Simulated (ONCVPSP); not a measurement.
**Pseudopotential generation for copper: ONCV, LDA (Perdew-Wang 92)**

Do these settings give a usable potential? It is generated, then checked for transferability, scattering, ghosts and hardness.

Method: ONCVPSP 4.0.1.1 (patched build), LDA (Perdew-Wang 92), scalar-relativistic.

## Step 1: The atom and the settings

The settings as typed:

* element: copper (Cu, Z = 29)
* type: optimised norm-conserving Vanderbilt (ONCV)
* frozen core: [Ne] 3s2
* valence charge: 17
* reference configuration: 3p6 3d10 4s1
* partial waves: 4s: rc 1.95 bohr, ncon 3, nbas 7, qcut 3.7 1/bohr, 2 projectors, debl 2.8 Ha; 3p: rc 1.10 bohr, ncon 4, nbas 8, qcut 11.9 1/bohr, 1 projector; 3d: rc 1.10 bohr, ncon 4, nbas 8, qcut 14 1/bohr, local
* local potential: the d channel
* core correction: not asked for

## Step 2: Generating the potential

The input, Cu.dat:

```
# ATOM AND REFERENCE CONFIGURATION
# atsym  z   nc   nv     iexc    psfile
  Cu 29.00    4    3  -001012      upf
#
#   n    l    f
    1    0    2.00
    2    0    2.00
    2    1    6.00
    3    0    2.00
    3    1    6.00
    3    2   10.00
    4    0    1.00
#
# PSEUDOPOTENTIAL AND OPTIMIZATION
# lmax
    2
#
#   l,   rc,      ep,       ncon, nbas, qcut
    0    1.95    0.00    3    7    3.70
    1    1.10    0.00    4    8   11.90
    2    1.10    0.00    4    8   14.00
#
# LOCAL POTENTIAL
# lloc, lpopt,  rc(5),   dvloc0
    2    5    1.10    0.00
#
# VANDERBILT-KLEINMAN-BYLANDER PROJECTORs
# l, nproj, debl
    0    2    2.80
    1    1    2.70
    2    0    3.40
#
# MODEL CORE CHARGE
# icmod, fcfact, rcfact
    0    0.00    0.00
#
# LOG DERIVATIVE ANALYSIS
# epsh1, epsh2, depsh
   -4.00    5.00    0.02
#
# OUTPUT GRID
# rlmax, drl
    6.00    0.01
#
# TEST CONFIGURATIONS
# ncnf
    4
# nvcnf
#   n    l    f
    3
    3    1    6.00
    3    2   10.00
    4    0    0.00
#
    3
    3    1    6.00
    3    2    9.00
    4    0    0.00
#
    3
    3    1    6.00
    3    2    8.00
    4    0    0.00
#
    4
    3    1    6.00
    3    2    9.00
    4    0    1.00
    4    1    1.00
#
```

Run with:

```bash
$ oncvpsp.x < Cu.dat > Cu.out
```

Output in Cu.out (without the consistency checks and plot data):

```text
ONCVPSP  (Optimized Norm-Conservinng Vanderbilt PSeudopotential)
scalar-relativistic version 4.0.1.1, modified

#   n    l    f        energy (Ha)
    1    0    2.00    -3.2461996E+02
    2    0    2.00    -3.8968717E+01
    2    1    6.00    -3.3678021E+01
    3    0    2.00    -4.1949477E+00
    3    1    6.00    -2.6471307E+00
    3    2   10.00    -1.9566612E-01
    4    0    1.00    -1.7853985E-01

Reference configufation results
  iterations    39
  all-electron total energy (Ha)   -1.65226354D+03

Begin loop to  construct optimized pseudo wave functions
and semi-local pseudopoentials for all angular momenta

   Wellstate for l =  0  n =  6
     eigenvalue =   2.6215
     asymptotic potential =   3.1215
     half-point radius =  3.6770

Calculating optimized projector #   1

 for l=   0

    Fraction of norm inside rc  0.220808
    Optimizing pswf for qcut=   3.70 a_B^-1,  ecut=   6.84 Ha
    Residual kinetic energy error=  1.21D-04 Ha

    Energy error per electron        Cutoff
         Ha          eV             Ha
         0.01000     0.27211        3.20
         0.00100     0.02721        5.21
         0.00010     0.00272        7.46
         0.00001     0.00027       30.73

Calculating optimized projector #   2

 for l=   0

    Fraction of norm inside rc  0.124659
    Optimizing pswf for qcut=   3.70 a_B^-1,  ecut=   6.84 Ha
    Residual kinetic energy error=  5.88D-03 Ha

    Energy error per electron        Cutoff
         Ha          eV             Ha
         0.01000     0.27211        6.55
         0.00100     0.02721        9.60
         0.00010     0.00272       22.87
         0.00001     0.00027       40.29

Calculating optimized projector #   1

 for l=   1

    Fraction of norm inside rc  0.873735
    Optimizing pswf for qcut=  11.92 a_B^-1,  ecut=  71.01 Ha
    Residual kinetic energy error=  3.90D-07 Ha

    Energy error per electron        Cutoff
         Ha          eV             Ha
         0.01000     0.27211       36.74
         0.00100     0.02721       46.82
         0.00010     0.00272       55.46
         0.00001     0.00027       62.37

Calculating optimized projector #   1

 for l=   2

    Fraction of norm inside rc  0.655505
    Optimizing pswf for qcut=  14.00 a_B^-1,  ecut=  98.07 Ha
    Residual kinetic energy error=  1.74D-05 Ha

    Energy error per electron        Cutoff
         Ha          eV             Ha
         0.01000     0.27211       66.84
         0.00100     0.02721       79.38
         0.00010     0.00272       88.52
         0.00001     0.00027      187.03

Construct Vanderbilt / Kleinmman-Bylander projectors

B matrix Hermiticity error, ll=   0
   1   2   -1.1903E-04

  Orthonormal projector coefficients  1.2418E+01  6.8112E-01

Pseudoatom total energy -148.245188

Diagnostic tests using Vanderbilt-Kleinman-Bylander pseudopotentials
  1 or more projectors used as specified by nproj input data

   l    rcore       rmatch      e in        delta e   norm test  slope test

   0   1.9599387   2.0194467  -0.1785398   0.0000087   1.0000363   0.9998078
   0   1.9599387   2.0194467   2.6214602  -0.0000291   1.0002809   1.0002809

   1   1.1036626   1.1371722  -2.6471307  -0.0000137   0.9999912   1.0000075

   2   1.1036626   1.1371722  -0.1956661  -0.0000020   0.9999846   0.9999920

 Testing for bound ghosts
   n   l    E NL Schr. Eq   E Basis Diag.   E Cutoff

       0                      -11.418908     48.44  WARNING - GHOST(-)
   1   0       -0.178531       -0.163248     48.44

   2   1       -2.647144       -2.647055    183.29

 Testing for highly-localized positive-energy ghosts
       l    <radius>/rc     E Basis Diag.   E Cutoff

       0        0.927961        5.591698     48.44  WARNING - GHOST(+)

Test configuration 0

   n   l     f        eae           eps        diff
   1   0  2.0000 -324.61996195
   2   0  2.0000  -38.96871653
   2   1  6.0000  -33.67802090
   3   0  2.0000   -4.19494765
   3   1  6.0000   -2.64713068   -2.64714439   -1.37D-05
   3   2 10.0000   -0.19566612   -0.19566809   -1.97D-06
   4   0  1.0000   -0.17853985   -0.17853116    8.68D-06

    Total energies and differences
      AE_ref= -1.65226354D+03  AE_tst= -1.65226354D+03  dif=  0.00D+00
      PS_ref= -1.48245188D+02  PS_tst= -1.48245188D+02  dif=  5.68D-14
      PSP excitation error= -5.68D-14

Test configuration 1

   n   l     f        eae           eps        diff
   1   0  2.0000 -324.93950587
   2   0  2.0000  -39.27851046
   2   1  6.0000  -33.98869132
   3   0  2.0000   -4.51415194
   3   1  6.0000   -2.96742625   -2.96511233    2.31D-03
   3   2 10.0000   -0.51474213   -0.51403339    7.09D-04

    Total energies and differences
      AE_ref= -1.65226354D+03  AE_tst= -1.65195377D+03  dif=  3.10D-01
      PS_ref= -1.48245188D+02  PS_tst= -1.47934856D+02  dif=  3.10D-01
      PSP excitation error= -5.69D-04

Test configuration 2

   n   l     f        eae           eps        diff
   1   0  2.0000 -325.56606652
   2   0  2.0000  -39.91728589
   2   1  6.0000  -34.62600406
   3   0  2.0000   -5.13741963
   3   1  6.0000   -3.58579148   -3.58619456   -4.03D-04
   3   2  9.0000   -1.10195248   -1.10220312   -2.51D-04

    Total energies and differences
      AE_ref= -1.65226354D+03  AE_tst= -1.65115671D+03  dif=  1.11D+00
      PS_ref= -1.48245188D+02  PS_tst= -1.47138122D+02  dif=  1.11D+00
      PSP excitation error= -2.36D-04

Test configuration 3

psatom: WARNING lschvkbb convergence error n,l,iter=   3   2   3
ea(ii),et,emin,emax -1.956681E-01 -2.152349E-01 -2.152349E-01 -2.152349E-01
run_config: WARNING for fully non-local PS atom, stg. 1
 WARNING no output for configuration 4

Test configuration 4

   n   l     f        eae           eps        diff
   1   0  2.0000 -324.88816512
   2   0  2.0000  -39.25427274
   2   1  6.0000  -33.96159355
   3   0  2.0000   -4.46515840
   3   1  6.0000   -2.91295545   -2.92041510   -7.46D-03
   3   2  9.0000   -0.43497308   -0.44025170   -5.28D-03
   4   0  1.0000   -0.27092624   -0.27178794   -8.62D-04
   4   1  1.0000   -0.08295771   -0.08202742    9.30D-04

    Total energies and differences
      AE_ref= -1.65226354D+03  AE_tst= -1.65200840D+03  dif=  2.55D-01
      PS_ref= -1.48245188D+02  PS_tst= -1.47986608D+02  dif=  2.59D-01
      PSP excitation error= -3.45D-03
```

It took 3.5 s on 1 thread of Neoverse-N1, shared host.

Partial waves on a coarse radial grid (AE all-electron, PS pseudo):

```tsv
r (bohr)	4s AE	4s PS	3p AE	3p PS
0.098	0.0845	0.0053	-0.6175	0.0868
0.195	0.1361	0.0119	-0.4237	0.3152
0.292	-0.0200	0.0213	0.2180	0.6151
0.390	-0.1748	0.0348	0.7819	0.9053
0.488	-0.2501	0.0534	1.1121	1.1145
0.585	-0.2480	0.0774	1.2348	1.2118
0.682	-0.1935	0.1073	1.2216	1.2063
0.780	-0.1088	0.1431	1.1310	1.1254
0.878	-0.0117	0.1838	1.0052	1.0039
0.975	0.0857	0.2278	0.8710	0.8709
1.072	0.1782	0.2742	0.7414	0.7414
1.170	0.2633	0.3224	0.6219	0.6219
1.268	0.3384	0.3706	0.5167	0.5168
1.365	0.4026	0.4172	0.4272	0.4272
1.463	0.4575	0.4618	0.3506	0.3506
1.560	0.5026	0.5022	0.2871	0.2871
1.658	0.5395	0.5381	0.2339	0.2339
1.755	0.5685	0.5676	0.1904	0.1904
1.852	0.5906	0.5904	0.1547	0.1547
1.950	0.6069	0.6069	0.1252	0.1252
2.047	0.6178	0.6178	0.1014	0.1014
2.145	0.6241	0.6241	0.0818	0.0818
2.242	0.6264	0.6264	0.0661	0.0661
2.340	0.6253	0.6252	0.0533	0.0533
2.438	0.6211	0.6211	0.0429	0.0429
2.535	0.6145	0.6145	0.0346	0.0346
```

## Step 3: The configuration tests of the same run

1 test gave no usable energy difference (3p6 3d8 4s0).

Excitation and ionisation energies from 3p6 3d10 4s1, with the error of the potential.

| valence configuration | charge | ΔE all-electron (eV) | error AE − PS (meV) |
| --- | --- | --- | --- |
| 3p6 3d10 4s0 | +1 | 8.429 | -15 |
| 3p6 3d9 4s0 | +2 | 30.118 | -6.4 |
| 3p6 3d9 4s1 4p1 | 0 | 6.942 | -94 |

## Step 4: Scattering by logarithmic derivatives

Taken from the files of the generation run. The phase is arctan(r·R′/R) of the radial function R, unwrapped, with energies in Ha. A pole is an energy at which the radial function vanishes at the test radius. The pseudo phase is shifted by a multiple of π to meet the all-electron one at the reference energy. Levels narrower than the energy grid can be missing from the poles. The last column is the largest difference on the grid between −0.5 and +0.5 Ha.

| channel | radius (bohr) | reference (Ha) | poles AE | poles PS | window around the reference with phases within 0.05 rad (Ha) | largest difference near zero (rad) |
| --- | --- | --- | --- | --- | --- | --- |
| s | 1.98 | -0.18 | 2.01 | 2.01 | below 4.1 | 0.000 |
| p | 1.12 | -2.65 | -1.31 | -1.27 | below 2.2 | 0.019 |
| d | 1.12 | -0.20 | 1.30 | 1.43 | below 2.4 | 0.004 |

Phases (rad) along the scan:

```tsv
E (Ha)	p AE	p PS	s AE	s PS
-3.98	-0.009	0.024	1.364	1.333
-3.50	-0.624	-0.610	1.320	1.310
-3.02	-1.052	-1.051	1.286	1.279
-2.54	-1.291	-1.291	1.241	1.236
-2.06	-1.434	-1.432	1.176	1.172
-1.58	-1.529	-1.525	1.068	1.065
-1.10	-1.600	-1.593	0.853	0.850
-0.62	-1.657	-1.647	0.321	0.319
-0.14	-1.708	-1.694	-0.616	-0.616
0.34	-1.756	-1.737	-1.137	-1.137
0.82	-1.803	-1.779	-1.352	-1.353
1.30	-1.855	-1.823	-1.466	-1.466
1.78	-1.912	-1.872	-1.541	-1.541
2.26	-1.980	-1.927	-1.601	-1.601
2.74	-2.065	-1.995	-1.657	-1.657
3.22	-2.176	-2.081	-1.721	-1.722
3.70	-2.329	-2.196	-1.811	-1.820
4.18	-2.544	-2.359	-1.974	-2.037
4.66	-2.841	-2.598	-2.413	-3.063
```

## Step 5: Plane-wave cutoff and ghosts

From the same output: the cutoffs (Ha) at which the residual kinetic energy of the hardest occupied pseudo-wave falls to 1 and 0.1 mHa per electron are 79 Ha and 89 Ha.

The program's own ghost test: GHOST(-) flagged for s at -310.7 eV; GHOST(+) flagged for s at 152.2 eV.

Cutoff (Ha) at which the first wave of each channel reaches a given error (Ha per electron):

```tsv
error	s	p	d
1.0e-02	3.2	36.7	66.8
3.2e-03	4.3	42.0	73.3
1.0e-03	5.2	46.8	79.4
3.2e-04	6.1	51.6	84.1
1.0e-04	7.5	55.5	88.5
3.2e-05	15.2	59.1	94.1
1.0e-05	30.7	62.4	187.0
```

## Step 6: Summary of results

| quantity | value |
| --- | --- |
| cutoffs for 1 and 0.1 mHa per electron, occupied waves | 79 Ha and 89 Ha |
| bound ghosts | s at -310.72 eV |
| GHOST(+) flags | s at 152 eV |
| largest test error (AE − PS) | -94 meV, for 3p6 3d9 4s1 4p1 (1 test unsolved) |
| largest phase difference near zero energy, channels read | 0.019 rad |

What this shows: It has a bound ghost (s), a state that the atom doesn't have, and that rules the file out. By total energies transferability is fair where solved: the largest error is 94 meV on 6.9 eV, for 3p6 3d9 4s1 4p1. Of the tests 1 gave no usable energy difference, which is a warning in itself. The potential is very hard: the looser tolerance needs 79 Ha. At the looser tolerance the 3d wave is the slowest; 3p needs 47 Ha. Near zero energy the phases of the channels with partial waves agree within 0.019 rad. The program also flags highly localised states, GHOST(+) (s). These are tests on the free atom; a crystal test is still owed.
